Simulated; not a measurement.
# InAsS3: what a guessed cell relaxes into, part 4 of 4

Where does this trial cell of InAsS3 go when cell and atoms are let free?

DFT PBE, scalar-relativistic, plane waves, PAW.

## (7) Relaxation repeated from the relaxed cell

File input.yaml:

```yaml
crystal:
  lattice:
    - [-2.3939149837, 2.3939149837, 6.5395318521]
    - [2.3939149837, -2.3939149837, 6.5395318521]
    - [2.3939149837, 2.3939149837, -6.5395318521]
  atoms:
    - { symbol: In, position: [0.0969548431, 0.0969548431, 0.0] }
    - { symbol: As, position: [0.6421961979, 0.6421961979, 0.0] }
    - { symbol: S, position: [0.4803578751, 0.4803578751, 0.0] }
    - { symbol: S, position: [0.1977455469, 0.6977455469, 0.5] }
    - { symbol: S, position: [0.6977455469, 0.1977455469, 0.5] }
basis:
  ecutwfc: 420
kpoints:
  mp_grid: { grid: [12, 12, 12] }
hamiltonian:
  xc: pbe
scf:
  occupations: { method: gaussian, width: 0.1 }
output:
  forces: true
  stress: true
  eigenvalues: true
relax:
  adjacent_minimum: "off"
  f_tol: 0.01
  max_steps: 80
  cell: { stress_tol: 0.05 }
```

Run with:

```bash
$ dft run input.yaml --threads 1 --pin off --max-ram 2560MiB --backend cpu --events-out ev --progress --plain --runs-dir out
```

Standard output:

```text
Warning: RAYON_NUM_THREADS=1 ignored (pool sized by the plan → 1); use --threads N
basis.fft_grid_basis auto: the FFT boxes are laid along the combinations [[1, 0, 1], [0, 1, 1], [0, 0, 1]] of the cell's own vectors, 4.788, 4.788 and 7.364 Å long. The dense box has 36×36×50 points. Along the cell's own vectors, as sized, it would have 50×50×50, 1.93 times as many. Of the 8 symmetry operations that the crystal satisfies within crystal.symmetry.tolerance (time reversal apart; of a slab, those that keep its plane) the dense box along the cell's own vectors carries 8, and the one as laid loses 6 of those. basis.fft_grid_basis: typed keeps the cell's own vectors: state it where this run's energies or levels are differenced outside the engine with another run's, or held beside a run that keeps those vectors.
Engine: dft, x86_64-unknown-linux-gnu
Pseudopotentials: kind: paw
Pseudopotential: In, paw, valence charge 13, recommended cutoff 420 eV (normal), In.paw
Pseudopotential: As, paw, valence charge 15, recommended cutoff 420 eV (normal), As.paw
Pseudopotential: S, paw, valence charge 6, recommended cutoff 420 eV (normal), S.paw
Functional definition: PBE
  parameter kappa = 0.804
  parameter beta = 0.06672455060314922
  exchange = pbe_x(kappa = kappa, mu = beta*pi^2/3)
  correlation = pbe_c(beta = beta)
Crystal: 5 atoms, lattice volume = 149.908 Å³
Basis set: ecut = 420 eV, 2937 PW (Γ), FFT grids on a1+a3, a2+a3, a3, exchange–correlation on 72×72×100 points (8 copies of the dense FFT grid, shifted against one another)
Bands: 28, of which v1, the nominal top of the filled ones, is band 23 counted from 1 (22 counted from 0)
Symmetry: 8 space group operations
Space group: I4mm (ITA 107), of the structure as read, at distance tolerance 5.3e-5 Å
k-points: 163 of 1728 (time reversal used)
Non-local potential: In, projectors of the file, l = 0: 2, l = 1: 2, l = 2: 2, l = 3: 2
Non-local potential: As, projectors of the file, l = 0: 2, l = 1: 2, l = 2: 3, l = 3: 1
Non-local potential: S, projectors of the file, l = 0: 2, l = 1: 2, l = 2: 2
PAW form: soft (Blöchl's): semilocal exchange-correlation on the pseudo side does not see the compensation charge
PAW one-centre angular grid: In, 590 points (default); XC on 64 Gauss nodes
PAW one-centre angular grid: As, 590 points (default); XC on 64 Gauss nodes
PAW one-centre angular grid: S, 110 points (default); XC on 64 Gauss nodes
Initial density: superposition of atomic densities (neutral atoms: chi_scale 0, normalization atom), corrected by the library's trained network
Initial wavefunctions: pseudopotential atomic-orbital guess
Functional: x = pbe(κ = 0.804, μ = 0.2195149727645171), c = pbe(β = 0.06672455060314922)
SCF iter   1: F=—  HF=-13159.975129 eV  |F-HF|=—  |Δ(HF+E_count)|=         —  Δρ=4.62e-3  dr2=2.77e-2  ethr=1.77e-3  ⟨swp⟩=6.6  Hψ=21718  notcnv=0
preconditioner: auto → LDOS  [metal: Δε(μ)=0.007 eV  Ē_g=11.069 eV  σ=0.100 eV  W_gap=0.04  n_scr=32 (ndim 8)  ℏωp=18.2 eV  f_vac=0.210  D(μ)=1.19/eV (n_scr^D=2)  β→1.0]
SCF iter   2: F=—  HF=-13159.970775 eV  |F-HF|=—  |Δ(HF+E_count)|=   4.35e-3  Δρ=1.89e-3  dr2=9.44e-3  ethr=6.03e-5  ⟨swp⟩=2.1  Hψ=9134  notcnv=0  defer=64
SCF iter   3: F=—  HF=-13159.967965 eV  |F-HF|=—  |Δ(HF+E_count)|=   2.81e-3  Δρ=5.04e-4  dr2=1.00e-3  ethr=2.05e-5  ⟨swp⟩=2.0  Hψ=7240  notcnv=0  defer=64
SCF iter   4: F=—  HF=-13159.967731 eV  |F-HF|=—  |Δ(HF+E_count)|=   2.33e-4  Δρ=1.53e-4  dr2=8.31e-5  ethr=2.18e-6  ⟨swp⟩=2.1  Hψ=6202  notcnv=0  defer=64
SCF iter   5: F=—  HF=-13159.967712 eV  |F-HF|=—  |Δ(HF+E_count)|=   1.90e-5  Δρ=7.21e-5  dr2=1.90e-5  ethr=1.81e-7  ⟨swp⟩=2.0  Hψ=6648  notcnv=0  defer=45
SCF iter   6: F=—  HF=-13159.967710 eV  |F-HF|=—  |Δ(HF+E_count)|=   2.02e-6  Δρ=2.52e-5  dr2=2.31e-6  ethr=4.12e-8  ⟨swp⟩=2.0  Hψ=5610  notcnv=0  defer=41
SCF iter   7: F=—  HF=-13159.967710 eV  |F-HF|=—  |Δ(HF+E_count)|=   3.59e-8  Δρ=9.12e-6  dr2=2.09e-7  ethr=5.02e-9  ⟨swp⟩=2.0  Hψ=5873  notcnv=0  defer=41
SCF iter   8: F=-13159.967710 eV  HF=-13159.967710 eV  |F-HF|=3.05e-9  |Δ(HF+E_count)|=   4.76e-8  Δρ=3.01e-6  dr2=1.82e-8  ethr=2.17e-10  ⟨swp⟩=8.3  Hψ=19851  notcnv=0
SCF 1 converged in 8 iterations: F = -13159.967710 eV  dr2 = 1.82e-8
relax step   1: F+E_penalty+E_count = -13159.96771033 eV  Δ(F+E_penalty+E_count) = +0.000e0 eV  max|allowed force component| = 3.543e-3 eV/Å  Δτ_max = 0.0000 Å  P = +0.014 GPa  Ω = 149.908 Å³  (8 SCF iters, dr2 threshold 1.00e-7 eV, accepted)
Initial density: handed on by an earlier stage of this run
Initial wavefunctions: pseudopotential atomic-orbital guess (no wavefunctions were taken with the density)
iter 1 solved again at ethr=2.04e-7 eV; its pass at ethr=3.10e-3 eV (dr2=9.39e-5 eV) is discarded
SCF iter   1: F=—  HF=-13159.967722 eV  |F-HF|=—  |Δ(HF+E_count)|=         —  Δρ=3.14e-6  dr2=1.70e-8  ethr=2.04e-7  ⟨swp⟩=3.0  Hψ=32947  notcnv=0
eigensolver tolerance schedule: the retry pair's looser diagonalisation over-reported the residual by 5512.60 of it (diagonalisation noise at 0.57 of the residual, at the tolerance the schedule requests for it); recorded, not acted on — ethr = c·dr2/N_el stays at c = 1.0e-1
preconditioner: auto → LDOS  [metal: Δε(μ)=0.011 eV  Ē_g=11.062 eV  σ=0.100 eV  W_gap=0.06  n_scr=32 (ndim 8)  ℏωp=18.2 eV  f_vac=0.212  D(μ)=1.18/eV (n_scr^D=2)  β→1.0]
SCF iter   2: F=—  HF=-13159.967710 eV  |F-HF|=—  |Δ(HF+E_count)|=   1.14e-5  Δρ=2.10e-6  dr2=1.22e-8  ethr=3.70e-11  ⟨swp⟩=3.2  Hψ=10835  notcnv=0
SCF iter   3: F=—  HF=-13159.967710 eV  |F-HF|=—  |Δ(HF+E_count)|=   2.80e-9  Δρ=8.82e-7  dr2=2.58e-9  ethr=2.66e-11  ⟨swp⟩=2.0  Hψ=7455  notcnv=0
SCF iter   4: F=—  HF=-13159.967710 eV  |F-HF|=—  |Δ(HF+E_count)|=  8.19e-11  Δρ=3.82e-7  dr2=2.78e-10  ethr=5.61e-12  ⟨swp⟩=2.0  Hψ=5991  notcnv=0
SCF iter   5: F=-13159.967710 eV  HF=-13159.967710 eV  |F-HF|=2.55e-11  |Δ(HF+E_count)|=  1.27e-11  Δρ=1.27e-7  dr2=3.33e-11  ethr=1.00e-12  ⟨swp⟩=3.8  Hψ=20728  notcnv=0
SCF 2 converged in 5 iterations: F = -13159.967710 eV  dr2 = 3.33e-11
relax step   2: F+E_penalty+E_count = -13159.96771034 eV  Δ(F+E_penalty+E_count) = -8.886e-9 eV  max|allowed force component| = 3.559e-3 eV/Å  Δτ_max = 0.0000 Å  P = +0.014 GPa  Ω = 149.908 Å³  stress off target by 2.29e-2 GPa  SCF on the basis re-selected at this cell (its energy is not comparable with the rows above)  (5 SCF iters)
basis re-selected at this cell: Δ(F+E_penalty+E_count) = -8.886e-9 eV, ΔP = +0.000 GPa vs the last step (what re-selecting the basis moved, of the pressure what is left beyond the Pulay correction that the steps carried, after the strain that the cell walked since its last selection, with what the two solves' SCF thresholds leave and, on support functions, any second-order correction that the steps lacked; it is no measure of the basis error at this ecutwfc). This SCF's stress stands 2.29e-2 GPa from its target on what of the cell is left free (relax.cell.stress_tol is 5.00e-2 GPa) and its largest allowed force component is 3.56e-3 eV/Å (relax.f_tol is 1.00e-2 eV/Å): within both
SCF converged after 5 iterations
Free energy (F): -13159.967710 eV
Harris-Foulkes:  -13159.967710 eV  (|F-HF|=2.55e-11)
Internal energy: -13159.961800 eV  (E = F + TS)
E sigma→0 (E₀):  -13159.964755 eV
Entropy (-TS):   -0.005910 eV (-1.182 meV/atom)
Fermi energy:    3.661503 eV
--- Per-component energies (eV) ---
  E_band       = -479.814209
  E_kinetic    = 659.586675
  E_local      = -5437.782751  (includes V_loc(G=0)·N_el)
  E_nonlocal   = -215.181184
  E_hartree    = 2518.169375
  E_xc         = -582.720654
  E_vxc        = -436.431717  (∫ρ·V_xc dr)
  E_paw        = -7791.055123  (= ΣΔE_a)
  E_vpaw       = -86.343958  (= ΣTr[D̂ρ^β])
  E_aug_tail   = 0.000040  (compensation charges beyond the density's cutoff)
  E_ewald      = -2310.978178
  E_smearing   = -0.005910  (= −TS)
  E_closure    = 0.000000  (closes the sum)
  Σ components = -13159.967710   (vs F -13159.967710, Δ=0.00e0)
--- Forces (eV/Å), atoms counted from 1 ---
  atom   1  In    -0.00000000     0.00000000    -0.00096324
  atom   2  As    -0.00000000     0.00000000     0.00347118
  atom   3  S     -0.00000000     0.00000000    -0.00355823
  atom   4  S      0.00000000     0.00000000     0.00052610
  atom   5  S     -0.00000000     0.00000000     0.00052610
  max |Σ_I F_I| component: 1.93e-6 eV/Å
--- Stress (GPa, compression-positive) ---
        0.009715       0.000000       0.000000
        0.000000       0.009715       0.000000
        0.000000       0.000000       0.022937
  P = ⅓ Tr σ = 0.0141 GPa (0.141 kbar)
--- Band table (eV; the first three rows and the last of 163) ---
  k-point 0: bands = ["-32.7719", "-32.7694", "-32.7193", "-32.7094", "-32.7094", "-11.2428", "-10.5845", "-10.4511", "-10.4511", "-10.3936", "-10.3712", "-8.4573", "-7.7282", "-4.2343", "-2.2214", "-2.2214", "-0.7440", "1.3521", "1.8724", "1.8724", "2.3556", "2.5736", "2.5736", "3.3973", "6.3299", "7.7259", "7.7259", "8.2499"]
  k-point 1: bands = ["-32.7719", "-32.7694", "-32.7193", "-32.7094", "-32.7094", "-11.1920", "-10.5836", "-10.4506", "-10.4504", "-10.3958", "-10.3635", "-8.4638", "-7.8175", "-4.4809", "-2.0791", "-2.0193", "-0.4818", "0.9706", "1.6537", "1.9416", "2.0883", "2.5727", "2.7689", "3.7237", "6.5952", "7.4460", "7.7949", "8.5423"]
  k-point 2: bands = ["-32.7718", "-32.7694", "-32.7193", "-32.7095", "-32.7095", "-11.0520", "-10.5814", "-10.4478", "-10.4472", "-10.4055", "-10.3321", "-8.4849", "-8.0406", "-4.9831", "-1.8646", "-1.4730", "-0.0374", "0.4101", "1.3620", "1.7354", "2.1485", "2.5807", "2.9376", "4.2005", "6.8993", "7.3189", "7.8441", "8.3378"]
  k-point 162: bands = ["-32.7719", "-32.7694", "-32.7193", "-32.7094", "-32.7094", "-11.2317", "-10.5846", "-10.4510", "-10.4510", "-10.3936", "-10.3688", "-8.5100", "-7.7284", "-4.1256", "-2.2303", "-2.2303", "-0.6654", "1.0193", "1.8899", "1.8899", "2.3803", "2.6317", "2.6317", "3.4637", "6.4920", "7.4223", "7.4223", "8.6170"]
--- Relaxed structure (1 steps of the walk, 1 accepted, 1 SCFs on fresh bases) ---
  F+E_penalty+E_count = -13159.96771034 eV   max|allowed force component| = 3.559e-3 eV/Å   (the final SCF, on the basis selected at the relaxed cell)
  cell:  # Å, volume = 149.9078 Å³
    - [-2.3939149837, 2.3939149837, 6.5395318521]
    - [2.3939149837, -2.3939149837, 6.5395318521]
    - [2.3939149837, 2.3939149837, -6.5395318521]
  atoms:
    - { symbol: In, position: [0.0969548431, 0.0969548431, 0.0] }
    - { symbol: As, position: [0.6421961979, 0.6421961979, 0.0] }
    - { symbol: S, position: [0.4803578751, 0.4803578751, 0.0] }
    - { symbol: S, position: [0.1977455469, 0.6977455469, 0.5] }
    - { symbol: S, position: [0.6977455469, 0.1977455469, 0.5] }
```

It took 3.4 min on 1 thread of Intel Xeon at 2.70GHz, shared host; peak memory 0.82 GiB.

The steps of the relaxation:

```csv
step,energy from step 1 (eV/cell),largest force component (eV/Å),pressure (GPa),volume (Å³)
1,0.0000,0.0035,0.01,149.91
2,0.0000,0.0036,0.01,149.91
```

Step 1 is the start. Step 2 repeats the geometry before it on a plane-wave basis chosen anew for that cell, so its energy need not be comparable with the rows above.

Lengths and angles in the start's conventional setting:

|  | before | after | change |
| --- | --- | --- | --- |
| a (Å) | 4.788 | 4.788 | 0.0 % |
| b (Å) | 4.788 | 4.788 | 0.0 % |
| c (Å) | 13.079 | 13.079 | 0.0 % |
| volume (Å³/atom) | 29.98 | 29.98 | 0.0 % |
| shortest distance (Å) | 2.117 | 2.117 | 0.0 % |
| space group (0.01 Å) | I4mm | I4mm | same |

Forces and stress were held to the start's 8 operations: a distortion of lower symmetry was not tested.

## (8) A run with other settings

input.yaml, as its differences from that of step 7:

```diff
@@ -18,11 +18,7 @@
 scf:
-  occupations: { method: gaussian, width: 0.1 }
+  occupations: { method: gaussian, width: 5.0 }
+  max_iter: 80
 output:
   forces: true
+  eigenvalues: true
   stress: true
-  eigenvalues: true
-relax:
-  adjacent_minimum: "off"
-  f_tol: 0.01
-  max_steps: 80
-  cell: { stress_tol: 0.05 }
```

Run with:

```bash
$ dft run input.yaml --threads 1 --pin off --max-ram 2560MiB --backend cpu --events-out ev --progress --plain --runs-dir out
```

Standard output, cut to the lines that bear on the results:

```text
Warning: RAYON_NUM_THREADS=1 ignored (pool sized by the plan → 1); use --threads N
[...]
band count auto-derived: 71 (N_el = 46.0; filled up to band 23; 28 by the electrons, moments and atoms)
[...]
[... 3 set-up lines as earlier in the session ...]
[...]
  atom   2  As     0.00000000     0.00000000     2.53817393
  atom   3  S     -0.00000000     0.00000000    -3.91286788
  atom   4  S     -0.00000000     0.00000000     1.43243801
  atom   5  S      0.00000000     0.00000000     1.43243801
[...]
--- Stress (GPa, compression-positive) ---
       13.472573       0.000000       0.000000
        0.000000      13.472573       0.000000
        0.000000      -0.000000      12.836381
  P = ⅓ Tr σ = 13.2605 GPa (132.605 kbar)
--- Band table (eV; the first three rows and the last of 163) ---
[...]
```

Run time: 2.7 min. Hardware: 1 thread of Intel Xeon at 2.70GHz, shared host; peak memory 1.5 GiB.

## (9) A look at that input

The run converged and reported no error. It gives a largest force of 3.9 eV/Å, far from the sound run.

In the input, scf.occupations.width is 5.0. A smearing of this width stands for electrons at many thousands of kelvin; it empties bonding states and fills antibonding ones.

To undo it: set scf.occupations.width to 0.1.

```csv
run,ending,energy change,pressure (GPa),gap (eV),force (eV/Å),cycles,time
step 7,converged,0,0.0,0.00,0.00,-,3.4 min
altered,converged,+218.5 meV/atom (σ→0),13.3,0.00,3.91,8,2.7 min
```

Changing the smearing moves the energy by +218.5 meV/atom (σ→0 values), and the pressure goes from 0.0 to 13.3 GPa and the largest force goes from 0.00 to 3.91 eV/Å.

## (10) Outcome

This closing draws on all 4 parts. Changes of volume or cell count from the first structure of part 1.

```
                              quantity                                                                       value
symmetry at the end (tolerance 0.05 Å)                                                  space group I4mm (No. 107)
                     conventional cell  a = 4.788 Å, b = 4.788 Å, c = 13.079 Å, α = 90.00°, β = 90.00°, γ = 90.00°
                                volume                                                               29.98 Å³/atom
              energy over the elements                                                               +0.04 eV/atom
                       gap on the mesh                                                                none (metal)
```

In words: The space group I4mm (No. 107) is kept, and the volume per atom grows by 30.0 % from the first guess. The formation energy of this structure is too near zero to say whether it is bound against the elements. No finished test with a distortion of lower symmetry is shown, so the end may be a saddle point.
